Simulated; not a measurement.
# Mo: a trial structure relaxed, part 2 of 2

Aim: relax Mo from this start, graphite type (P6_3/mmc, No. 194), and see where it ends.

DFT r2SCAN, scalar-relativistic, plane waves, PAW.

## 5. Relaxing cell and atoms (candidate A)

input.yaml reads:

```yaml
crystal:
  lattice:
    - [4.2326634581, 0.0, 0.0]
    - [-2.1163317291, 3.6655940804, 0.0]
    - [0.0, 0.0, 4.9328752774]
  atoms:
    - { symbol: Mo, position: [0.0, 0.0, 0.25] }
    - { symbol: Mo, position: [0.0, 0.0, 0.75] }
    - { symbol: Mo, position: [0.3333333333, 0.6666666667, 0.75] }
    - { symbol: Mo, position: [0.6666666667, 0.3333333333, 0.25] }
basis:
  ecutwfc: 500
kpoints:
  mp_grid: { grid: [12, 12, 10] }
hamiltonian:
  xc: r2scan
scf:
  occupations: { method: gaussian, width: 0.1 }
output:
  forces: true
  stress: true
  eigenvalues: true
relax:
  adjacent_minimum: "off"
  f_tol: 0.01
  max_steps: 80
  cell: { stress_tol: 0.05 }
```

The log of the run:

```text
Warning: RAYON_NUM_THREADS=1 ignored (pool sized by the plan → 1); use --threads N
Engine: dft, x86_64-unknown-linux-gnu
Pseudopotentials: kind: paw
Pseudopotential: Mo, paw, valence charge 14, recommended cutoff 500 eV (meta_gga), Mo.paw
Functional definition: r2SCAN
  parameter k0 = 0.174
  parameter k1 = 0.065
  parameter a1 = 4.9479
  exchange = r2scan_x(k0 = k0, k1 = k1, a1 = a1)
  correlation = r2scan_c
Crystal: 4 atoms, lattice volume = 76.535 Å³
Basis set: ecut = 500 eV, 1919 PW (Γ), exchange–correlation on 128×128×144 points (64 copies of the dense FFT grid, shifted against one another)
Bands: 34, of which v1, the nominal top of the filled ones, is band 28 counted from 1 (27 counted from 0)
Symmetry: 24 space group operations
Space group: P63/mmc (ITA 194), of the structure as read, at distance tolerance 4.2e-5 Å
k-points: 114 of 1440
Non-local potential: Mo, projectors of the file, l = 0: 3, l = 1: 2, l = 2: 2, l = 3: 1
PAW form: soft (Blöchl's): semilocal exchange-correlation on the pseudo side does not see the compensation charge
PAW frozen core: Mo, regenerated for the run's functional (the file was generated under x = pbe(κ = 0.804, μ = 0.2195149727645171), c = pbe(β = 0.06672455060314922))
PAW one-centre angular grid: Mo, 590 points (default); XC on 160 Gauss nodes
Initial density: superposition of atomic densities (neutral atoms: chi_scale 0, normalization atom), corrected by the library's trained network
Initial wavefunctions: pseudopotential atomic-orbital guess
Functional: x = r2scan, c = r2scan; τ floored in thin density (d = 2e-4 eV/Å³)
SCF iter   1: F=—  HF=-19865.118209 eV  |F-HF|=—  |Δ(HF+E_count)|=         —  Δρ=1.56e-2  dr2=2.64e-1  dr2_τ=9.17e-2  ethr=1.77e-3  ⟨swp⟩=4.8  Hψ=14035  notcnv=0
preconditioner: auto → Kerker (q_TF=auto, 2.590 Å⁻¹)  [metal: Δε(μ)=0.012 eV  Ē_g=4.168 eV  σ=0.100 eV  W_gap=0.07  n_scr=22 (ndim 8)  ℏωp=20.8 eV  f_vac=0.000  D(μ)=2.56/eV (n_scr^D=20)]
SCF iter   2: F=—  HF=-19865.122282 eV  |F-HF|=—  |Δ(HF+E_count)|=   4.07e-3  Δρ=8.86e-3  dr2=8.91e-2  dr2_τ=2.31e-2  ethr=4.72e-4  ⟨swp⟩=2.5  Hψ=6895  notcnv=0  defer=132
SCF iter   3: F=—  HF=-19865.117000 eV  |F-HF|=—  |Δ(HF+E_count)|=   5.28e-3  Δρ=4.64e-3  dr2=1.48e-2  dr2_τ=1.58e-3  ethr=1.59e-4  ⟨swp⟩=2.0  Hψ=4832  notcnv=0  defer=132
SCF iter   4: F=—  HF=-19865.117562 eV  |F-HF|=—  |Δ(HF+E_count)|=   5.62e-4  Δρ=1.72e-3  dr2=1.94e-3  dr2_τ=4.29e-5  ethr=2.64e-5  ⟨swp⟩=2.5  Hψ=5511  notcnv=0  defer=132
SCF iter   5: F=—  HF=-19865.118075 eV  |F-HF|=—  |Δ(HF+E_count)|=   5.13e-4  Δρ=3.44e-4  dr2=9.99e-5  dr2_τ=1.39e-6  ethr=3.46e-6  ⟨swp⟩=2.0  Hψ=5034  notcnv=0  defer=132
SCF iter   6: F=—  HF=-19865.118127 eV  |F-HF|=—  |Δ(HF+E_count)|=   5.24e-5  Δρ=7.78e-5  dr2=8.09e-6  dr2_τ=2.01e-7  ethr=1.78e-7  ⟨swp⟩=2.0  Hψ=5366  notcnv=0  defer=133
SCF iter   7: F=—  HF=-19865.118134 eV  |F-HF|=—  |Δ(HF+E_count)|=   6.54e-6  Δρ=2.62e-5  dr2=8.65e-7  dr2_τ=3.80e-8  ethr=1.44e-8  ⟨swp⟩=2.0  Hψ=5106  notcnv=0  defer=133
SCF iter   8: F=-19865.118135 eV  HF=-19865.118135 eV  |F-HF|=6.12e-8  |Δ(HF+E_count)|=   1.13e-6  Δρ=5.53e-6  dr2=1.89e-8  dr2_τ=9.67e-10  ethr=1.79e-10  ⟨swp⟩=7.1  Hψ=17008  notcnv=0
SCF 1 converged in 8 iterations: F = -19865.118135 eV  dr2 = 1.89e-8
relax step   1: F+E_penalty+E_count = -19865.11813486 eV  Δ(F+E_penalty+E_count) = +0.000e0 eV  max|allowed force component| = 2.776e-16 eV/Å  Δτ_max = 0.0000 Å  P = +0.056 GPa  Ω = 76.535 Å³  (8 SCF iters, dr2 threshold 1.00e-7 eV, accepted)
Crystal: 4 atoms, lattice volume = 76.499 Å³
Initial density: handed on by an earlier stage of this run
Initial wavefunctions: those handed on with the density
iter 1 solved again at ethr=8.76e-7 eV; its pass at ethr=3.10e-3 eV (dr2=4.91e-4 eV) is discarded
SCF iter   1: F=—  HF=-19865.117938 eV  |F-HF|=—  |Δ(HF+E_count)|=         —  Δρ=5.92e-4  dr2=5.08e-4  dr2_τ=9.48e-4  ethr=8.76e-7  ⟨swp⟩=3.0  Hψ=19268  notcnv=0
preconditioner: auto → Kerker (q_TF=auto, 2.590 Å⁻¹)  [metal: Δε(μ)=0.011 eV  Ē_g=4.124 eV  σ=0.100 eV  W_gap=0.06  n_scr=22 (ndim 8)  ℏωp=20.8 eV  f_vac=0.000  D(μ)=2.61/eV (n_scr^D=20)]
SCF iter   2: F=—  HF=-19865.118905 eV  |F-HF|=—  |Δ(HF+E_count)|=   9.67e-4  Δρ=3.25e-4  dr2=1.03e-4  dr2_τ=4.51e-5  ethr=8.76e-7  ⟨swp⟩=2.0  Hψ=6428  notcnv=0
SCF iter   3: F=—  HF=-19865.118905 eV  |F-HF|=—  |Δ(HF+E_count)|=   6.54e-8  Δρ=1.50e-4  dr2=1.48e-5  dr2_τ=1.06e-6  ethr=1.84e-7  ⟨swp⟩=2.0  Hψ=4971  notcnv=0
SCF iter   4: F=—  HF=-19865.118908 eV  |F-HF|=—  |Δ(HF+E_count)|=   3.10e-6  Δρ=5.24e-5  dr2=1.35e-6  dr2_τ=2.62e-7  ethr=2.65e-8  ⟨swp⟩=2.3  Hψ=5339  notcnv=0
SCF iter   5: F=-19865.118909 eV  HF=-19865.118909 eV  |F-HF|=8.21e-8  |Δ(HF+E_count)|=   7.37e-7  Δρ=1.42e-5  dr2=9.73e-8  dr2_τ=6.90e-9  ethr=7.14e-10  ⟨swp⟩=5.3  Hψ=16035  notcnv=0
SCF 2 converged in 5 iterations: F = -19865.118909 eV  dr2 = 9.73e-8
relax step   2: F+E_penalty+E_count = -19865.11890881 eV  Δ(F+E_penalty+E_count) = -7.740e-4 eV  max|allowed force component| = 1.295e-16 eV/Å  Δτ_max = 0.0000 Å  P = +0.088 GPa  Ω = 76.499 Å³  energy of the carried Pulay correction = +2.884e-5 eV  (5 SCF iters, dr2 threshold 4.00e-7 eV, accepted)
Crystal: 4 atoms, lattice volume = 76.580 Å³
iter 1 solved again at ethr=6.26e-9 eV; its pass at ethr=3.10e-3 eV (dr2=3.50e-6 eV) is discarded
SCF iter   1: F=—  HF=-19865.118758 eV  |F-HF|=—  |Δ(HF+E_count)|=         —  Δρ=9.34e-5  dr2=3.37e-6  dr2_τ=1.10e-4  ethr=6.26e-9  ⟨swp⟩=3.0  Hψ=21800  notcnv=0
preconditioner: auto → Kerker (q_TF=auto, 2.590 Å⁻¹)  [metal: Δε(μ)=0.007 eV  Ē_g=4.118 eV  σ=0.100 eV  W_gap=0.04  n_scr=22 (ndim 8)  ℏωp=20.8 eV  f_vac=0.000  D(μ)=2.62/eV (n_scr^D=20)]
SCF iter   2: F=—  HF=-19865.118892 eV  |F-HF|=—  |Δ(HF+E_count)|=   1.34e-4  Δρ=5.09e-5  dr2=1.46e-6  dr2_τ=2.08e-7  ethr=6.03e-9  ⟨swp⟩=2.0  Hψ=7097  notcnv=0
SCF iter   3: F=—  HF=-19865.118892 eV  |F-HF|=—  |Δ(HF+E_count)|=   1.80e-7  Δρ=2.59e-5  dr2=4.24e-7  dr2_τ=2.92e-8  ethr=2.60e-9  ⟨swp⟩=2.4  Hψ=5293  notcnv=0
SCF iter   4: F=—  HF=-19865.118892 eV  |F-HF|=—  |Δ(HF+E_count)|=   2.34e-7  Δρ=1.00e-5  dr2=1.26e-7  dr2_τ=1.33e-8  ethr=7.57e-10  ⟨swp⟩=2.0  Hψ=5251  notcnv=0
SCF iter   5: F=—  HF=-19865.118892 eV  |F-HF|=—  |Δ(HF+E_count)|=   2.88e-8  Δρ=7.52e-6  dr2=8.89e-8  dr2_τ=8.39e-9  ethr=8.77e-11  ⟨swp⟩=4.1  Hψ=12892  notcnv=0
SCF iter   6: F=-19865.118892 eV  HF=-19865.118892 eV  |F-HF|=2.91e-10  |Δ(HF+E_count)|=   1.26e-8  Δρ=3.31e-6  dr2=1.53e-8  dr2_τ=1.33e-10  ethr=8.77e-11  ⟨swp⟩=2.7  Hψ=12630  notcnv=0
SCF 3 converged in 6 iterations: F = -19865.118892 eV  dr2 = 1.53e-8
relax step   3: F+E_penalty+E_count = -19865.11889203 eV  Δ(F+E_penalty+E_count) = +1.679e-5 eV  max|allowed force component| = 2.082e-16 eV/Å  Δτ_max = 0.0000 Å  P = -0.097 GPa  Ω = 76.580 Å³  energy of the carried Pulay correction = -2.696e-6 eV  (6 SCF iters, dr2 threshold 4.91e-8 eV, accepted)
Crystal: 4 atoms, lattice volume = 76.534 Å³
iter 1 solved again at ethr=5.93e-9 eV; its pass at ethr=3.10e-3 eV (dr2=3.32e-6 eV) is discarded
SCF iter   1: F=—  HF=-19865.118890 eV  |F-HF|=—  |Δ(HF+E_count)|=         —  Δρ=4.65e-5  dr2=3.09e-6  dr2_τ=2.53e-5  ethr=5.93e-9  ⟨swp⟩=2.0  Hψ=18759  notcnv=0
preconditioner: auto → Kerker (q_TF=auto, 2.590 Å⁻¹)  [metal: Δε(μ)=0.007 eV  Ē_g=4.121 eV  σ=0.100 eV  W_gap=0.04  n_scr=22 (ndim 8)  ℏωp=20.8 eV  f_vac=0.000  D(μ)=2.62/eV (n_scr^D=20)]
SCF iter   2: F=—  HF=-19865.118925 eV  |F-HF|=—  |Δ(HF+E_count)|=   3.49e-5  Δρ=3.10e-5  dr2=1.03e-6  dr2_τ=3.76e-7  ethr=5.52e-9  ⟨swp⟩=2.0  Hψ=7060  notcnv=0
SCF iter   3: F=—  HF=-19865.118925 eV  |F-HF|=—  |Δ(HF+E_count)|=   3.16e-8  Δρ=1.41e-5  dr2=9.38e-8  dr2_τ=1.57e-8  ethr=1.85e-9  ⟨swp⟩=2.0  Hψ=4796  notcnv=0
SCF iter   4: F=-19865.118925 eV  HF=-19865.118925 eV  |F-HF|=1.33e-8  |Δ(HF+E_count)|=   4.15e-8  Δρ=5.87e-6  dr2=1.46e-8  dr2_τ=3.56e-9  ethr=4.63e-11  ⟨swp⟩=4.0  Hψ=13498  notcnv=0
SCF 4 converged in 4 iterations: F = -19865.118925 eV  dr2 = 1.46e-8
relax step   4: F+E_penalty+E_count = -19865.11892476 eV  Δ(F+E_penalty+E_count) = -3.273e-5 eV  max|allowed force component| = 3.284e-16 eV/Å  Δτ_max = 0.0000 Å  P = +0.004 GPa  Ω = 76.534 Å³  energy of the carried Pulay correction = +1.676e-5 eV  (4 SCF iters, dr2 threshold 2.59e-8 eV, accepted)
Initial wavefunctions: pseudopotential atomic-orbital guess (no wavefunctions were taken with the density)
iter 1 solved again at ethr=6.81e-8 eV; its pass at ethr=3.10e-3 eV (dr2=3.81e-5 eV) is discarded
SCF iter   1: F=—  HF=-19865.118911 eV  |F-HF|=—  |Δ(HF+E_count)|=         —  Δρ=1.10e-5  dr2=2.06e-8  dr2_τ=9.07e-8  ethr=6.81e-8  ⟨swp⟩=3.8  Hψ=25018  notcnv=0
SCF iter   2: F=—  HF=-19865.118912 eV  |F-HF|=—  |Δ(HF+E_count)|=   1.04e-6  Δρ=6.11e-6  dr2=8.67e-9  dr2_τ=3.99e-9  ethr=3.69e-11  ⟨swp⟩=2.4  Hψ=7201  notcnv=0
SCF iter   3: F=—  HF=-19865.118912 eV  |F-HF|=—  |Δ(HF+E_count)|=   1.17e-8  Δρ=9.85e-7  dr2=9.44e-10  dr2_τ=1.55e-10  ethr=1.55e-11  ⟨swp⟩=2.0  Hψ=6424  notcnv=0
SCF iter   4: F=—  HF=-19865.118912 eV  |F-HF|=—  |Δ(HF+E_count)|=  5.93e-10  Δρ=8.68e-7  dr2=1.02e-9  dr2_τ=1.32e-10  ethr=1.69e-12  ⟨swp⟩=2.0  Hψ=5239  notcnv=0
SCF iter   5: F=—  HF=-19865.118912 eV  |F-HF|=—  |Δ(HF+E_count)|=  7.28e-12  Δρ=3.47e-7  dr2=1.90e-10  dr2_τ=2.37e-11  ethr=1.69e-12  ⟨swp⟩=2.0  Hψ=5109  notcnv=0
SCF iter   6: F=-19865.118912 eV  HF=-19865.118912 eV  |F-HF|=1.82e-11  |Δ(HF+E_count)|=  3.27e-11  Δρ=1.17e-7  dr2=1.41e-11  dr2_τ=5.98e-13  ethr=1.00e-12  ⟨swp⟩=3.1  Hψ=12789  notcnv=0
SCF 5 converged in 6 iterations: F = -19865.118912 eV  dr2 = 1.41e-11
relax step   5: F+E_penalty+E_count = -19865.11891163 eV  Δ(F+E_penalty+E_count) = +1.313e-5 eV  max|allowed force component| = 2.868e-16 eV/Å  Δτ_max = 0.0000 Å  P = +0.004 GPa  Ω = 76.534 Å³  stress off target by 8.60e-3 GPa  SCF on the basis re-selected at this cell (its energy is not comparable with the rows above)  (6 SCF iters)
basis re-selected at this cell: Δ(F+E_penalty+E_count) = +1.313e-5 eV, ΔP = -0.000 GPa vs the last step (what re-selecting the basis moved, of the pressure what is left beyond the Pulay correction that the steps carried, after the strain that the cell walked since its last selection, with what the two solves' SCF thresholds leave and, on support functions, any second-order correction that the steps lacked; it is no measure of the basis error at this ecutwfc). This SCF's stress stands 8.60e-3 GPa from its target on what of the cell is left free (relax.cell.stress_tol is 5.00e-2 GPa) and its largest allowed force component is 2.87e-16 eV/Å (relax.f_tol is 1.00e-2 eV/Å): within both
SCF converged after 6 iterations
Free energy (F): -19865.118912 eV
Harris-Foulkes:  -19865.118912 eV  (|F-HF|=1.82e-11)
Internal energy: -19865.105828 eV  (E = F + TS)
E sigma→0 (E₀):  -19865.112370 eV
Entropy (-TS):   -0.013084 eV (-3.271 meV/atom)
Fermi energy:    16.104180 eV
--- Per-component energies (eV) ---
  E_band       = -512.091845
  E_kinetic    = 1763.394119
  E_local      = -4247.178329  (includes V_loc(G=0)·N_el)
  E_nonlocal   = 580.878463
  E_hartree    = 1463.168782
  E_xc         = -709.804075
  E_vxc        = -1019.373441  (∫ρ·V_xc dr)
  E_paw        = -12873.073688  (= ΣΔE_a)
  E_vpaw       = -584.256487  (= ΣTr[D̂ρ^β])
  E_aug_tail   = 0.000012  (compensation charges beyond the density's cutoff)
  E_vtau       = 68.106395  (kinetic-family band-sum trace: ∫τ·v_τ [+ j·A + Jᵃ·Aᵃ] dr)
  E_ewald      = -5841.606298
  E_core_change = -0.884815  (= ΣΔE_core)
  E_smearing   = -0.013084  (= −TS)
  E_closure    = 0.000000  (closes the sum)
  Σ components = -19865.118912   (vs F -19865.118912, Δ=0.00e0)
--- Forces (eV/Å), atoms counted from 1 ---
  atom   1  Mo    -0.00000000    -0.00000000     0.00000000
  atom   2  Mo     0.00000000     0.00000000    -0.00000000
  atom   3  Mo    -0.00000000    -0.00000000     0.00000000
  atom   4  Mo     0.00000000     0.00000000    -0.00000000
  max |Σ_I F_I| component: 3.70e-17 eV/Å
--- Stress (GPa, compression-positive) ---
        0.001513       0.000000      -0.000000
       -0.000000       0.001513       0.000000
       -0.000000       0.000000       0.008596
  P = ⅓ Tr σ = 0.0039 GPa (0.039 kbar)
--- Band table (eV; the first three rows and the last of 114) ---
  k-point 0: bands = ["-46.6856", "-46.5632", "-46.0653", "-45.7931", "-20.9450", "-20.5677", "-20.5677", "-20.4278", "-20.4278", "-19.8353", "-19.8136", "-18.9068", "-18.9068", "-18.7981", "-18.7981", "-18.4878", "10.1409", "12.3478", "12.6279", "12.6279", "12.8281", "14.9394", "14.9394", "15.0891", "15.0891", "15.4500", "15.4500", "16.2157", "16.2157", "16.8514", "16.8514", "17.0464", "17.2426", "18.8873"]
  k-point 1: bands = ["-46.6817", "-46.5654", "-46.0599", "-45.8009", "-20.8950", "-20.5639", "-20.5639", "-20.4308", "-20.4308", "-19.8300", "-19.8188", "-18.9048", "-18.9048", "-18.8014", "-18.8014", "-18.5498", "10.2353", "12.4752", "12.6860", "12.6860", "12.8157", "14.8824", "14.8824", "14.9687", "14.9687", "15.6319", "15.6319", "16.2262", "16.2262", "16.8782", "16.8782", "16.9823", "17.0500", "18.8661"]
  k-point 2: bands = ["-46.6707", "-46.5721", "-46.0437", "-45.8232", "-20.7501", "-20.5530", "-20.5530", "-20.4397", "-20.4397", "-19.8351", "-19.8130", "-18.8986", "-18.8986", "-18.8108", "-18.8108", "-18.7262", "10.5024", "12.7594", "12.8465", "12.8510", "12.8510", "14.5696", "14.5696", "15.0623", "15.0623", "15.8473", "15.8473", "16.2596", "16.2596", "16.4005", "16.9617", "16.9617", "17.0740", "18.7983"]
  k-point 113: bands = ["-46.4512", "-46.4512", "-46.1179", "-46.1179", "-20.7040", "-20.7040", "-19.8508", "-19.8508", "-19.8373", "-19.8373", "-19.7394", "-19.7394", "-19.5297", "-19.5297", "-18.6153", "-18.6153", "12.2040", "12.2040", "12.5429", "12.5429", "14.2313", "14.2313", "14.7629", "14.7629", "14.8335", "14.8335", "14.8789", "14.8789", "17.1891", "17.1891", "17.3990", "17.3990", "19.3424", "19.3424"]
--- Relaxed structure (4 steps of the walk, 4 accepted, 1 SCFs on fresh bases) ---
  F+E_penalty+E_count = -19865.11891163 eV   max|allowed force component| = 2.868e-16 eV/Å   (the final SCF, on the basis selected at the relaxed cell)
  cell:  # Å, volume = 76.5337 Å³
    - [4.239515061906435, 2.89142706595704e-11, -8.67170404427311e-31]
    - [-2.119757530978258, 3.671527743323273, -1.100806011947127e-19]
    - [-2.9835038945206925e-34, -1.4813802735592168e-19, 4.91688435667993]
  atoms:
    - { symbol: Mo, position: [2.7685242950566515e-34, 7.0115887037847805e-34, 0.25] }
    - { symbol: Mo, position: [-3.7314892672502695e-34, -4.935195482492292e-34, 0.75] }
    - { symbol: Mo, position: [0.33333333333333337, 0.6666666666666666, 0.75] }
    - { symbol: Mo, position: [0.6666666666666669, 0.33333333333333326, 0.25] }
```

It took 74 s on 1 thread of an x86-64 CPU, shared host; peak memory 0.75 GiB.

The steps of the relaxation:

| step | energy from step 1 (eV/cell) | largest force component (eV/Å) | pressure (GPa) | volume (Å³) |
| --- | --- | --- | --- | --- |
| 1 | 0.0000 | 0.0000 | 0.06 | 76.53 |
| 2 | -0.0008 | 0.0000 | 0.09 | 76.50 |
| 3 | -0.0008 | 0.0000 | -0.10 | 76.58 |
| 4 | -0.0008 | 0.0000 | 0.00 | 76.53 |
| 5 | -0.0008 | 0.0000 | 0.00 | 76.53 |

Step 1 is the start. Step 5 repeats the geometry before it on a plane-wave basis chosen anew for that cell, so its energy need not be comparable with the rows above.

|  | before | after | change |
| --- | --- | --- | --- |
| a (Å) | 4.233 | 4.240 | +0.2 % |
| b (Å) | 4.233 | 4.240 | +0.2 % |
| c (Å) | 4.933 | 4.917 | -0.3 % |
| volume (Å³/atom) | 19.13 | 19.13 | 0.0 % |
| shortest distance (Å) | 2.444 | 2.448 | +0.2 % |
| space group (0.01 Å) | P6_3/mmc | P6_3/mmc | same |

Forces and stress were held to the start's 24 operations: a distortion of lower symmetry was not tested.

## 6. Results

What follows sums up all 2 parts.

Rows marked E are candidates relaxed earlier by the same steps.

| candidate | start | space group at the end | atoms | volume (Å³/atom) | energy above the lowest (meV/atom) | gap on the mesh (eV) |
| --- | --- | --- | --- | --- | --- | --- |
| E1 | simple hexagonal type (P6/mmm, No. 191) | P6/mmm | 1 | 16.57 | 0.0 | 0.00 |
| A | graphite type (P6_3/mmc, No. 194) | P6_3/mmc | 4 | 19.13 | 387.8 | 0.00 |

What this shows: The lowest is E1, in P6/mmm; A follows 388 meV/atom higher. The ranking holds among these candidates alone.
